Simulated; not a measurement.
# BaY2Si2: what a guessed cell relaxes into, part 2 of 3

Aim: relax a trial structure of BaY2Si2 and see where it ends.

DFT PBE, scalar-relativistic, plane waves, PAW.

## (3) Coarse relaxation

input.yaml: that of step 2 with these lines changed.

```diff
@@ -24 +24,6 @@
   eigenvalues: true
+relax:
+  adjacent_minimum: "off"
+  f_tol: 0.04
+  max_steps: 70
+  cell: { stress_tol: 0.4 }
```

Started as:

```sh
$ dft run input.yaml --threads 1 --pin off --max-ram 2560MiB --backend cpu --events-out ev --progress --plain --runs-dir out
```

Output:

```text
Warning: RAYON_NUM_THREADS=1 ignored (pool sized by the plan → 1); use --threads N
Engine: dft, x86_64-unknown-linux-gnu
Pseudopotentials: kind: paw
Pseudopotential: Ba, paw, valence charge 10, recommended cutoff 420 eV (normal), Ba.paw
Pseudopotential: Y, paw, valence charge 11, recommended cutoff 420 eV (normal), Y.paw
Pseudopotential: Si, paw, valence charge 4, recommended cutoff 420 eV (normal), Si.paw
Functional definition: PBE
  parameter kappa = 0.804
  parameter beta = 0.06672455060314922
  exchange = pbe_x(kappa = kappa, mu = beta*pi^2/3)
  correlation = pbe_c(beta = beta)
Crystal: 5 atoms, lattice volume = 111.255 Å³
Basis set: ecut = 420 eV, 2203 PW (Γ), exchange–correlation on 54×54×128 points (8 copies of the dense FFT grid, shifted against one another)
Bands: 25, of which v1, the nominal top of the filled ones, is band 20 counted from 1 (19 counted from 0)
Symmetry: 24 space group operations
Space group: P6/mmm (ITA 191), of the structure as read, at distance tolerance 4.8e-5 Å
k-points: 14 of 72
Non-local potential: Ba, projectors of the file, l = 0: 3, l = 1: 2, l = 2: 2, l = 3: 2
Non-local potential: Y, projectors of the file, l = 0: 3, l = 1: 2, l = 2: 2, l = 3: 1
Non-local potential: Si, projectors of the file, l = 0: 2, l = 1: 2, l = 2: 2
PAW form: soft (Blöchl's): semilocal exchange-correlation on the pseudo side does not see the compensation charge
PAW one-centre angular grid: Ba, 194 points (default); XC on 64 Gauss nodes
PAW one-centre angular grid: Y, 590 points (default); XC on 64 Gauss nodes
PAW one-centre angular grid: Si, 110 points (default); XC on 64 Gauss nodes
Initial density: superposition of atomic densities (neutral atoms: chi_scale 0, normalization atom), corrected by the library's trained network
Initial wavefunctions: pseudopotential atomic-orbital guess
Functional: x = pbe(κ = 0.804, μ = 0.2195149727645171), c = pbe(β = 0.06672455060314922)
SCF iter   1: F=—  HF=-14915.965175 eV  |F-HF|=—  |Δ(HF+E_count)|=         —  Δρ=4.95e-3  dr2=3.87e-2  ethr=1.77e-3  ⟨swp⟩=8.4  Hψ=1913  notcnv=0
preconditioner: auto → Kerker (q_TF=auto, 2.301 Å⁻¹)  [metal: Δε(μ)=0.009 eV  Ē_g=8.005 eV  σ=0.100 eV  W_gap=0.05  n_scr=24 (ndim 8)  ℏωp=16.5 eV  f_vac=0.000  D(μ)=4.70/eV (n_scr^D=38)]
SCF iter   2: F=—  HF=-14915.956818 eV  |F-HF|=—  |Δ(HF+E_count)|=   8.36e-3  Δρ=2.71e-3  dr2=1.23e-2  ethr=9.68e-5  ⟨swp⟩=1.4  Hψ=560  notcnv=0
SCF iter   3: F=—  HF=-14915.954803 eV  |F-HF|=—  |Δ(HF+E_count)|=   2.01e-3  Δρ=5.10e-4  dr2=7.40e-4  ethr=3.07e-5  ⟨swp⟩=2.0  Hψ=576  notcnv=0
SCF iter   4: F=—  HF=-14915.954789 eV  |F-HF|=—  |Δ(HF+E_count)|=   1.37e-5  Δρ=1.89e-4  dr2=6.36e-5  ethr=1.85e-6  ⟨swp⟩=1.6  Hψ=355  notcnv=0
SCF iter   5: F=—  HF=-14915.954820 eV  |F-HF|=—  |Δ(HF+E_count)|=   3.10e-5  Δρ=3.46e-5  dr2=1.91e-6  ethr=1.59e-7  ⟨swp⟩=2.6  Hψ=621  notcnv=0
SCF iter   6: F=-14915.954820 eV  HF=-14915.954820 eV  |F-HF|=1.38e-8  |Δ(HF+E_count)|=   1.69e-7  Δρ=6.01e-6  dr2=6.58e-8  ethr=2.50e-10  ⟨swp⟩=6.4  Hψ=1920  notcnv=0
SCF 1 converged in 6 iterations: F = -14915.954820 eV  dr2 = 6.58e-8
relax step   1: F+E_penalty+E_count = -14915.95482045 eV  Δ(F+E_penalty+E_count) = +0.000e0 eV  max|allowed force component| = 5.951e0 eV/Å  Δτ_max = 0.0000 Å  P = +31.569 GPa  Ω = 111.255 Å³  (6 SCF iters, dr2 threshold 1.00e-7 eV, accepted)
Crystal: 5 atoms, lattice volume = 122.407 Å³
Basis set: ecut = 420 eV, 2431 PW (Γ), exchange–correlation on 54×54×128 points (8 copies of the dense FFT grid, shifted against one another)
Initial density: handed on by an earlier stage of this run
Initial wavefunctions: those handed on with the density
SCF iter   1: F=—  HF=-14919.684181 eV  |F-HF|=—  |Δ(HF+E_count)|=         —  Δρ=2.78e-2  dr2=1.45e1  ethr=3.10e-3  ⟨swp⟩=8.8  Hψ=1813  notcnv=0
preconditioner: auto → Kerker (q_TF=auto, 2.264 Å⁻¹)  [metal: Δε(μ)=0.057 eV  Ē_g=7.696 eV  σ=0.100 eV  W_gap=0.31  n_scr=24 (ndim 8)  ℏωp=15.7 eV  f_vac=0.000  D(μ)=4.59/eV (n_scr^D=36)]
SCF iter   2: F=—  HF=-14918.806955 eV  |F-HF|=—  |Δ(HF+E_count)|=   8.77e-1  Δρ=1.33e-2  dr2=3.10e0  ethr=3.10e-3  ⟨swp⟩=3.1  Hψ=582  notcnv=0  defer=1
preconditioner: auto → Resta (q_TF=auto, 2.264 Å⁻¹)  ε∞=5.1  [insulator: Δε(μ)=0.161 eV  Ē_g=7.792 eV  σ=0.100 eV  W_gap=0.67  n_scr=24 (ndim 8)  ℏωp=15.7 eV  f_vac=0.000  D(μ)=3.18/eV (n_scr^D=24)  ε∞_Penn≈5.1]
SCF iter   3: F=—  HF=-14918.536807 eV  |F-HF|=—  |Δ(HF+E_count)|=   2.70e-1  Δρ=1.75e-3  dr2=8.00e-3  ethr=3.10e-3  ⟨swp⟩=2.7  Hψ=525  notcnv=0  defer=1
SCF iter   4: F=—  HF=-14918.535035 eV  |F-HF|=—  |Δ(HF+E_count)|=   1.77e-3  Δρ=6.21e-4  dr2=1.65e-3  ethr=2.00e-5  ⟨swp⟩=2.4  Hψ=755  notcnv=0
SCF iter   5: F=—  HF=-14918.534933 eV  |F-HF|=—  |Δ(HF+E_count)|=   1.02e-4  Δρ=2.06e-4  dr2=1.81e-4  ethr=4.11e-6  ⟨swp⟩=1.7  Hψ=377  notcnv=0
SCF iter   6: F=—  HF=-14918.534969 eV  |F-HF|=—  |Δ(HF+E_count)|=   3.64e-5  Δρ=6.20e-5  dr2=3.38e-5  ethr=4.53e-7  ⟨swp⟩=1.5  Hψ=400  notcnv=0
SCF iter   7: F=—  HF=-14918.534969 eV  |F-HF|=—  |Δ(HF+E_count)|=   5.76e-7  Δρ=2.07e-5  dr2=9.58e-7  ethr=8.46e-8  ⟨swp⟩=1.6  Hψ=386  notcnv=0
SCF iter   8: F=-14918.534969 eV  HF=-14918.534969 eV  |F-HF|=1.83e-8  |Δ(HF+E_count)|=   8.35e-8  Δρ=6.00e-6  dr2=7.76e-8  ethr=1.25e-9  ⟨swp⟩=7.7  Hψ=2017  notcnv=0
SCF 2 converged in 8 iterations: F = -14918.534969 eV  dr2 = 7.76e-8
relax step   2: F+E_penalty+E_count = -14918.53496888 eV  Δ(F+E_penalty+E_count) = -2.580e0 eV  max|allowed force component| = 3.827e-1 eV/Å  Δτ_max = 0.1950 Å  P = +12.158 GPa  Ω = 122.407 Å³  energy of the carried Pulay correction = -1.006e-3 eV  (8 SCF iters, dr2 threshold 5.00e-7 eV, accepted)
Crystal: 5 atoms, lattice volume = 138.192 Å³
Basis set: ecut = 420 eV, 2685 PW (Γ), exchange–correlation on 54×54×128 points (8 copies of the dense FFT grid, shifted against one another)
iter 1 solved again at ethr=1.24e-3 eV; its pass at ethr=3.10e-3 eV (dr2=4.96e-1 eV) is discarded
SCF iter   1: F=—  HF=-14919.316833 eV  |F-HF|=—  |Δ(HF+E_count)|=         —  Δρ=6.57e-3  dr2=4.97e-1  ethr=1.24e-3  ⟨swp⟩=1.5  Hψ=2254  notcnv=0
preconditioner: auto → Kerker (q_TF=auto, 2.219 Å⁻¹)  [metal: Δε(μ)=0.024 eV  Ē_g=7.721 eV  σ=0.100 eV  W_gap=0.13  n_scr=36 (ndim 8)  ℏωp=14.8 eV  f_vac=0.000  D(μ)=6.12/eV (n_scr^D=50)]
SCF iter   2: F=—  HF=-14919.286121 eV  |F-HF|=—  |Δ(HF+E_count)|=   3.07e-2  Δρ=3.45e-3  dr2=8.84e-2  ethr=1.24e-3  ⟨swp⟩=2.1  Hψ=457  notcnv=0
SCF iter   3: F=—  HF=-14919.277429 eV  |F-HF|=—  |Δ(HF+E_count)|=   8.69e-3  Δρ=7.78e-4  dr2=1.45e-3  ethr=2.21e-4  ⟨swp⟩=1.7  Hψ=440  notcnv=0
SCF iter   4: F=—  HF=-14919.277596 eV  |F-HF|=—  |Δ(HF+E_count)|=   1.67e-4  Δρ=2.53e-4  dr2=3.01e-4  ethr=3.63e-6  ⟨swp⟩=2.0  Hψ=640  notcnv=0
SCF iter   5: F=—  HF=-14919.277601 eV  |F-HF|=—  |Δ(HF+E_count)|=   5.07e-6  Δρ=9.97e-5  dr2=3.94e-5  ethr=7.52e-7  ⟨swp⟩=2.0  Hψ=614  notcnv=0
SCF iter   6: F=—  HF=-14919.277595 eV  |F-HF|=—  |Δ(HF+E_count)|=   5.74e-6  Δρ=2.98e-5  dr2=6.04e-6  ethr=9.84e-8  ⟨swp⟩=2.4  Hψ=549  notcnv=0
SCF iter   7: F=-14919.277595 eV  HF=-14919.277595 eV  |F-HF|=1.96e-7  |Δ(HF+E_count)|=   5.76e-7  Δρ=6.68e-6  dr2=2.40e-7  ethr=1.25e-9  ⟨swp⟩=7.0  Hψ=2133  notcnv=0
SCF 3 converged in 7 iterations: F = -14919.277595 eV  dr2 = 2.40e-7
relax step   3: F+E_penalty+E_count = -14919.27759454 eV  Δ(F+E_penalty+E_count) = -7.426e-1 eV  max|allowed force component| = 2.858e-2 eV/Å  Δτ_max = 0.0516 Å  P = +4.212 GPa  Ω = 138.192 Å³  energy of the carried Pulay correction = -2.278e-3 eV  (7 SCF iters, dr2 threshold 5.00e-7 eV, accepted)
Crystal: 5 atoms, lattice volume = 145.732 Å³
Basis set: ecut = 420 eV, 2855 PW (Γ), exchange–correlation on 54×54×128 points (8 copies of the dense FFT grid, shifted against one another)
iter 1 solved again at ethr=1.50e-4 eV; its pass at ethr=3.10e-3 eV (dr2=6.01e-2 eV) is discarded
SCF iter   1: F=—  HF=-14919.556010 eV  |F-HF|=—  |Δ(HF+E_count)|=         —  Δρ=3.00e-3  dr2=6.05e-2  ethr=1.50e-4  ⟨swp⟩=2.1  Hψ=2637  notcnv=0
preconditioner: auto → Kerker (q_TF=auto, 2.199 Å⁻¹)  [metal: Δε(μ)=0.047 eV  Ē_g=7.592 eV  σ=0.100 eV  W_gap=0.26  n_scr=36 (ndim 8)  ℏωp=14.4 eV  f_vac=0.000  D(μ)=3.51/eV (n_scr^D=24)]
SCF iter   2: F=—  HF=-14919.551163 eV  |F-HF|=—  |Δ(HF+E_count)|=   4.85e-3  Δρ=1.84e-3  dr2=2.23e-2  ethr=1.50e-4  ⟨swp⟩=1.5  Hψ=387  notcnv=0
SCF iter   3: F=—  HF=-14919.548522 eV  |F-HF|=—  |Δ(HF+E_count)|=   2.64e-3  Δρ=3.22e-4  dr2=5.53e-4  ethr=5.57e-5  ⟨swp⟩=2.0  Hψ=440  notcnv=0
SCF iter   4: F=—  HF=-14919.548503 eV  |F-HF|=—  |Δ(HF+E_count)|=   1.91e-5  Δρ=9.17e-5  dr2=3.56e-5  ethr=1.38e-6  ⟨swp⟩=2.0  Hψ=621  notcnv=0
SCF iter   5: F=—  HF=-14919.548596 eV  |F-HF|=—  |Δ(HF+E_count)|=   9.30e-5  Δρ=3.13e-5  dr2=3.12e-6  ethr=8.90e-8  ⟨swp⟩=2.2  Hψ=624  notcnv=0
SCF iter   6: F=-14919.548595 eV  HF=-14919.548595 eV  |F-HF|=3.96e-8  |Δ(HF+E_count)|=   6.91e-7  Δρ=7.65e-6  dr2=1.22e-7  ethr=1.25e-9  ⟨swp⟩=9.2  Hψ=2102  notcnv=0
SCF 4 converged in 6 iterations: F = -14919.548595 eV  dr2 = 1.22e-7
relax step   4: F+E_penalty+E_count = -14919.54859495 eV  Δ(F+E_penalty+E_count) = -2.710e-1 eV  max|allowed force component| = 1.122e-1 eV/Å  Δτ_max = 0.0186 Å  P = +1.694 GPa  Ω = 145.732 Å³  energy of the carried Pulay correction = -2.831e-3 eV  (6 SCF iters, dr2 threshold 5.00e-7 eV, accepted)
Crystal: 5 atoms, lattice volume = 151.334 Å³
Basis set: ecut = 420 eV, 3001 PW (Γ), exchange–correlation on 54×54×128 points (8 copies of the dense FFT grid, shifted against one another)
iter 1 solved again at ethr=6.48e-5 eV; its pass at ethr=3.10e-3 eV (dr2=2.59e-2 eV) is discarded
SCF iter   1: F=—  HF=-14919.678310 eV  |F-HF|=—  |Δ(HF+E_count)|=         —  Δρ=2.81e-3  dr2=2.63e-2  ethr=6.48e-5  ⟨swp⟩=2.1  Hψ=2671  notcnv=0
preconditioner: auto → Kerker (q_TF=auto, 2.186 Å⁻¹)  [metal: Δε(μ)=0.053 eV  Ē_g=4.762 eV  σ=0.100 eV  W_gap=0.29  n_scr=36 (ndim 8)  ℏωp=12.1 eV  f_vac=0.000  D(μ)=3.10/eV (n_scr^D=24)]
SCF iter   2: F=—  HF=-14919.674960 eV  |F-HF|=—  |Δ(HF+E_count)|=   3.35e-3  Δρ=1.67e-3  dr2=8.66e-3  ethr=6.48e-5  ⟨swp⟩=1.4  Hψ=363  notcnv=0
SCF iter   3: F=—  HF=-14919.673573 eV  |F-HF|=—  |Δ(HF+E_count)|=   1.39e-3  Δρ=2.65e-4  dr2=3.07e-4  ethr=2.17e-5  ⟨swp⟩=2.0  Hψ=536  notcnv=0
SCF iter   4: F=—  HF=-14919.673440 eV  |F-HF|=—  |Δ(HF+E_count)|=   1.33e-4  Δρ=1.16e-4  dr2=5.54e-5  ethr=7.67e-7  ⟨swp⟩=2.0  Hψ=622  notcnv=0
SCF iter   5: F=—  HF=-14919.673432 eV  |F-HF|=—  |Δ(HF+E_count)|=   8.68e-6  Δρ=3.93e-5  dr2=5.76e-6  ethr=1.38e-7  ⟨swp⟩=2.4  Hψ=570  notcnv=0
SCF iter   6: F=-14919.673431 eV  HF=-14919.673431 eV  |F-HF|=3.29e-8  |Δ(HF+E_count)|=   3.64e-7  Δρ=8.02e-6  dr2=2.02e-7  ethr=1.25e-9  ⟨swp⟩=6.9  Hψ=2274  notcnv=0
SCF 5 converged in 6 iterations: F = -14919.673431 eV  dr2 = 2.02e-7
relax step   5: F+E_penalty+E_count = -14919.67343138 eV  Δ(F+E_penalty+E_count) = -1.248e-1 eV  max|allowed force component| = 2.603e-1 eV/Å  Δτ_max = 0.0252 Å  P = +0.494 GPa  Ω = 151.334 Å³  energy of the carried Pulay correction = -3.222e-3 eV  (6 SCF iters, dr2 threshold 5.00e-7 eV, accepted)
Crystal: 5 atoms, lattice volume = 156.177 Å³
Basis set: ecut = 420 eV, 3049 PW (Γ), exchange–correlation on 54×54×128 points (8 copies of the dense FFT grid, shifted against one another)
iter 1 solved again at ethr=1.49e-4 eV; its pass at ethr=3.10e-3 eV (dr2=5.95e-2 eV) is discarded
SCF iter   1: F=—  HF=-14919.718518 eV  |F-HF|=—  |Δ(HF+E_count)|=         —  Δρ=2.72e-3  dr2=5.46e-2  ethr=1.49e-4  ⟨swp⟩=2.4  Hψ=2430  notcnv=0
preconditioner: auto → Kerker (q_TF=auto, 2.174 Å⁻¹)  [metal: Δε(μ)=0.087 eV  Ē_g=4.784 eV  σ=0.100 eV  W_gap=0.42  n_scr=36 (ndim 8)  ℏωp=11.9 eV  f_vac=0.000  D(μ)=2.01/eV (n_scr^D=4)]
SCF iter   2: F=—  HF=-14919.714501 eV  |F-HF|=—  |Δ(HF+E_count)|=   4.02e-3  Δρ=1.64e-3  dr2=2.50e-2  ethr=1.36e-4  ⟨swp⟩=1.2  Hψ=378  notcnv=0
SCF iter   3: F=—  HF=-14919.711930 eV  |F-HF|=—  |Δ(HF+E_count)|=   2.57e-3  Δρ=3.40e-4  dr2=3.22e-4  ethr=6.24e-5  ⟨swp⟩=2.0  Hψ=478  notcnv=0
SCF iter   4: F=—  HF=-14919.711788 eV  |F-HF|=—  |Δ(HF+E_count)|=   1.42e-4  Δρ=1.52e-4  dr2=3.80e-5  ethr=8.06e-7  ⟨swp⟩=2.4  Hψ=625  notcnv=0
SCF iter   5: F=—  HF=-14919.711785 eV  |F-HF|=—  |Δ(HF+E_count)|=   2.58e-6  Δρ=6.83e-5  dr2=2.19e-5  ethr=9.51e-8  ⟨swp⟩=2.6  Hψ=667  notcnv=0
SCF iter   6: F=—  HF=-14919.711781 eV  |F-HF|=—  |Δ(HF+E_count)|=   3.91e-6  Δρ=1.87e-5  dr2=1.82e-6  ethr=5.47e-8  ⟨swp⟩=2.4  Hψ=556  notcnv=0
SCF iter   7: F=-14919.711781 eV  HF=-14919.711781 eV  |F-HF|=6.13e-8  |Δ(HF+E_count)|=   1.57e-7  Δρ=5.38e-6  dr2=9.45e-8  ethr=1.25e-9  ⟨swp⟩=8.4  Hψ=2051  notcnv=0
SCF 6 converged in 7 iterations: F = -14919.711781 eV  dr2 = 9.45e-8
relax step   6: F+E_penalty+E_count = -14919.71178126 eV  Δ(F+E_penalty+E_count) = -3.835e-2 eV  max|allowed force component| = 8.588e-2 eV/Å  Δτ_max = 0.0476 Å  P = -0.021 GPa  Ω = 156.177 Å³  energy of the carried Pulay correction = -3.547e-3 eV  (7 SCF iters, dr2 threshold 5.00e-7 eV, accepted)
Crystal: 5 atoms, lattice volume = 156.898 Å³
iter 1 solved again at ethr=1.22e-5 eV; its pass at ethr=3.10e-3 eV (dr2=4.89e-3 eV) is discarded
SCF iter   1: F=—  HF=-14919.713449 eV  |F-HF|=—  |Δ(HF+E_count)|=         —  Δρ=5.99e-4  dr2=4.80e-3  ethr=1.22e-5  ⟨swp⟩=2.0  Hψ=1961  notcnv=0
preconditioner: auto → Resta (q_TF=auto, 2.173 Å⁻¹)  ε∞=7.2  [insulator: Δε(μ)=0.117 eV  Ē_g=4.747 eV  σ=0.100 eV  W_gap=0.56  n_scr=36 (ndim 8)  ℏωp=11.9 eV  f_vac=0.000  D(μ)=1.72/eV (n_scr^D=4)  ε∞_Penn≈7.2]
SCF iter   2: F=—  HF=-14919.713004 eV  |F-HF|=—  |Δ(HF+E_count)|=   4.46e-4  Δρ=2.94e-4  dr2=3.08e-4  ethr=1.20e-5  ⟨swp⟩=1.8  Hψ=448  notcnv=0
SCF iter   3: F=—  HF=-14919.712866 eV  |F-HF|=—  |Δ(HF+E_count)|=   1.37e-4  Δρ=1.48e-4  dr2=5.42e-5  ethr=7.70e-7  ⟨swp⟩=2.0  Hψ=555  notcnv=0
SCF iter   4: F=—  HF=-14919.712858 eV  |F-HF|=—  |Δ(HF+E_count)|=   8.76e-6  Δρ=2.35e-5  dr2=8.08e-7  ethr=1.36e-7  ⟨swp⟩=2.6  Hψ=649  notcnv=0
SCF iter   5: F=-14919.712858 eV  HF=-14919.712858 eV  |F-HF|=3.23e-8  |Δ(HF+E_count)|=   1.45e-7  Δρ=6.50e-6  dr2=8.43e-8  ethr=1.15e-9  ⟨swp⟩=8.1  Hψ=2017  notcnv=0
SCF 7 converged in 5 iterations: F = -14919.712858 eV  dr2 = 8.43e-8
relax step   7: F+E_penalty+E_count = -14919.71285775 eV  Δ(F+E_penalty+E_count) = -1.076e-3 eV  max|allowed force component| = 8.089e-4 eV/Å  Δτ_max = 0.0115 Å  P = -0.015 GPa  Ω = 156.898 Å³  energy of the carried Pulay correction = -3.594e-3 eV  (5 SCF iters, dr2 threshold 4.61e-7 eV, accepted)
Basis set: ecut = 420 eV, 3049 PW (Γ), exchange–correlation on 54×54×150 points (8 copies of the dense FFT grid, shifted against one another)
Initial wavefunctions: pseudopotential atomic-orbital guess (no wavefunctions were taken with the density)
iter 1 solved again at ethr=4.39e-6 eV; its pass at ethr=3.10e-3 eV (dr2=1.75e-3 eV) is discarded
SCF iter   1: F=—  HF=-14919.740628 eV  |F-HF|=—  |Δ(HF+E_count)|=         —  Δρ=4.50e-4  dr2=5.77e-5  ethr=4.39e-6  ⟨swp⟩=2.9  Hψ=2658  notcnv=0
preconditioner: auto → Resta (q_TF=auto, 2.173 Å⁻¹)  ε∞=7.3  [insulator: Δε(μ)=0.124 eV  Ē_g=4.732 eV  σ=0.100 eV  W_gap=0.59  n_scr=36 (ndim 8)  ℏωp=11.9 eV  f_vac=0.000  D(μ)=1.64/eV (n_scr^D=4)  ε∞_Penn≈7.3]
SCF iter   2: F=—  HF=-14919.740792 eV  |F-HF|=—  |Δ(HF+E_count)|=   1.64e-4  Δρ=2.37e-4  dr2=1.39e-5  ethr=1.44e-7  ⟨swp⟩=2.6  Hψ=562  notcnv=0
SCF iter   3: F=—  HF=-14919.740857 eV  |F-HF|=—  |Δ(HF+E_count)|=   6.46e-5  Δρ=2.18e-5  dr2=3.36e-6  ethr=3.46e-8  ⟨swp⟩=2.0  Hψ=606  notcnv=0
SCF iter   4: F=—  HF=-14919.740857 eV  |F-HF|=—  |Δ(HF+E_count)|=   9.14e-7  Δρ=6.99e-6  dr2=3.47e-8  ethr=8.39e-9  ⟨swp⟩=1.5  Hψ=357  notcnv=0
SCF iter   5: F=-14919.740858 eV  HF=-14919.740858 eV  |F-HF|=8.39e-10  |Δ(HF+E_count)|=   4.62e-8  Δρ=6.84e-7  dr2=1.83e-9  ethr=8.00e-12  ⟨swp⟩=6.9  Hψ=1593  notcnv=0
SCF 8 converged in 5 iterations: F = -14919.740858 eV  dr2 = 1.83e-9
relax step   8: F+E_penalty+E_count = -14919.74085752 eV  Δ(F+E_penalty+E_count) = -2.800e-2 eV  max|allowed force component| = 8.696e-4 eV/Å  Δτ_max = 0.0000 Å  P = +0.185 GPa  Ω = 156.898 Å³  stress off target by 3.85e-1 GPa  SCF on the basis re-selected at this cell (its energy is not comparable with the rows above)  (5 SCF iters)
basis re-selected at this cell: Δ(F+E_penalty+E_count) = -2.800e-2 eV, ΔP = +0.201 GPa vs the last step (what re-selecting the basis moved, of the pressure what is left beyond the Pulay correction that the steps carried, after the strain that the cell walked since its last selection, with what the two solves' SCF thresholds leave and, on support functions, any second-order correction that the steps lacked; it is no measure of the basis error at this ecutwfc). The dense FFT grid was sized anew with the basis: this SCF ran on 27×27×75 points, the steps before it on 27×27×64, so part of this shift can come from that change (see relax.cell in the input reference). This SCF's stress stands 3.85e-1 GPa from its target on what of the cell is left free (relax.cell.stress_tol is 4.00e-1 GPa) and its largest allowed force component is 8.70e-4 eV/Å (relax.f_tol is 4.00e-2 eV/Å): within both
SCF converged after 5 iterations
Free energy (F): -14919.740858 eV
Harris-Foulkes:  -14919.740858 eV  (|F-HF|=8.39e-10)
Internal energy: -14919.732680 eV  (E = F + TS)
E sigma→0 (E₀):  -14919.736769 eV
Entropy (-TS):   -0.008178 eV (-1.636 meV/atom)
Fermi energy:    7.943350 eV
--- Per-component energies (eV) ---
  E_band       = -322.211267
  E_kinetic    = 862.000563
  E_local      = -2265.805133  (includes V_loc(G=0)·N_el)
  E_nonlocal   = 208.445247
  E_hartree    = 824.482059
  E_xc         = -626.123057
  E_vxc        = -628.792901  (∫ρ·V_xc dr)
  E_paw        = -11902.096978  (= ΣΔE_a)
  E_vpaw       = -147.023835  (= ΣTr[D̂ρ^β])
  E_aug_tail   = 0.000015  (compensation charges beyond the density's cutoff)
  E_ewald      = -2020.635397
  E_smearing   = -0.008178  (= −TS)
  E_closure    = 0.000000  (closes the sum)
  Σ components = -14919.740858   (vs F -14919.740858, Δ=0.00e0)
--- Forces (eV/Å), atoms counted from 1 ---
  atom   1  Ba    -0.00000000    -0.00000000     0.00000000
  atom   2  Y      0.00000000    -0.00000000     0.00086962
  atom   3  Y     -0.00000000     0.00000000    -0.00086962
  atom   4  Si     0.00000000    -0.00000000     0.00000000
  atom   5  Si    -0.00000000     0.00000000    -0.00000000
  max |Σ_I F_I| component: 1.11e-16 eV/Å
--- Stress (GPa, compression-positive) ---
        0.085618      -0.000000      -0.000000
       -0.000000       0.085618       0.000000
       -0.000000       0.000000       0.385123
  P = ⅓ Tr σ = 0.1855 GPa (1.855 kbar)
--- Band table (eV; the first three rows and the last of 14) ---
  k-point 0: bands = ["-34.7745", "-34.7664", "-20.7514", "-14.9469", "-14.7931", "-14.7076", "-14.7076", "-14.6919", "-14.6919", "-5.9774", "-5.5412", "-5.5412", "-3.4828", "3.1107", "5.0150", "5.0150", "5.6056", "7.1228", "7.5232", "7.5232", "7.6746", "7.9079", "8.0801", "9.1674", "9.1674"]
  k-point 1: bands = ["-34.7745", "-34.7664", "-20.7514", "-14.9490", "-14.7910", "-14.7076", "-14.7076", "-14.6919", "-14.6919", "-5.9793", "-5.5412", "-5.5412", "-3.4790", "3.0716", "5.0150", "5.0150", "6.0373", "6.4543", "7.5164", "7.5164", "7.6747", "8.0317", "8.2800", "9.1521", "9.1521"]
  k-point 2: bands = ["-34.7721", "-34.7641", "-20.7285", "-14.9370", "-14.7881", "-14.7482", "-14.7287", "-14.7170", "-14.7007", "-5.9423", "-5.7693", "-5.5916", "-3.2022", "3.2781", "3.4863", "4.6015", "6.0086", "6.9592", "7.7519", "7.7897", "8.1541", "8.2668", "8.4581", "9.5233", "9.5427"]
  k-point 13: bands = ["-34.7635", "-34.7559", "-20.6467", "-14.8992", "-14.8210", "-14.8210", "-14.7944", "-14.7944", "-14.7665", "-6.1398", "-6.1398", "-5.8168", "-0.7770", "-0.7770", "2.5674", "5.8129", "5.8129", "7.7659", "7.7659", "8.5876", "8.5876", "8.7929", "9.6106", "9.6334", "9.6334"]
--- Relaxed structure (7 steps of the walk, 7 accepted, 1 SCFs on fresh bases) ---
  F+E_penalty+E_count = -14919.74085752 eV   max|allowed force component| = 8.696e-4 eV/Å   (the final SCF, on the basis selected at the relaxed cell)
  cell:  # Å, volume = 156.8983 Å³
    - [4.036129195589451, -6.418446344200948e-33, -2.0584893337599826e-17]
    - [-2.0180645977947256, 3.4953904163365164, 1.0292446668799913e-17]
    - [-4.9878782704707383e-17, -3.6450914200207387e-34, 11.121350145750114]
  atoms:
    - { symbol: Ba, position: [-8.328457371203975e-34, -1.6871243593190197e-34, 2.1157562999325164e-35] }
    - { symbol: Y, position: [1.994150539224819e-19, -3.0190646429919293e-34, 0.3327972584067371] }
    - { symbol: Y, position: [-1.9941505392247881e-19, 2.5553520997872878e-34, 0.6672027415932631] }
    - { symbol: Si, position: [0.33333333333333337, 0.6666666666666667, 0.5] }
    - { symbol: Si, position: [0.6666666666666667, 0.33333333333333337, 0.5] }
```

It took 41 s on 1 thread of Intel Xeon Platinum 8259CL at 2.50GHz (Skylake/Cascade Lake), shared host; peak memory 0.48 GiB.

Step by step:

```
step  energy from step 1 (eV/cell)  largest force component (eV/Å)  pressure (GPa)  volume (Å³)
   1                        0.0000                          5.9510           31.57       111.26
   2                       -2.5801                          0.3827           12.16       122.41
   3                       -3.3228                          0.0286            4.21       138.19
   4                       -3.5938                          0.1122            1.69       145.73
   5                       -3.7186                          0.2603            0.49       151.33
   6                       -3.7570                          0.0859           -0.02       156.18
   7                       -3.7580                          0.0008           -0.02       156.90
   8                       -3.7860                          0.0009            0.19       156.90
```

Step 1 is the start. Step 8 repeats the geometry before it on a plane-wave basis chosen anew for that cell, so its energy need not be comparable with the rows above.

|  | before | after | change |
| --- | --- | --- | --- |
| a (Å) | 3.757 | 4.036 | +7.4 % |
| b (Å) | 3.757 | 4.036 | +7.4 % |
| c (Å) | 9.103 | 11.121 | +22.2 % |
| volume (Å³/atom) | 22.25 | 31.38 | +41.0 % |
| shortest distance (Å) | 2.169 | 2.330 | +7.4 % |
| space group (0.01 Å) | P6/mmm | P6/mmm | same |

Forces and stress were held to the start's 24 operations: a distortion of lower symmetry was not tested.

[end of part 2 of 3]
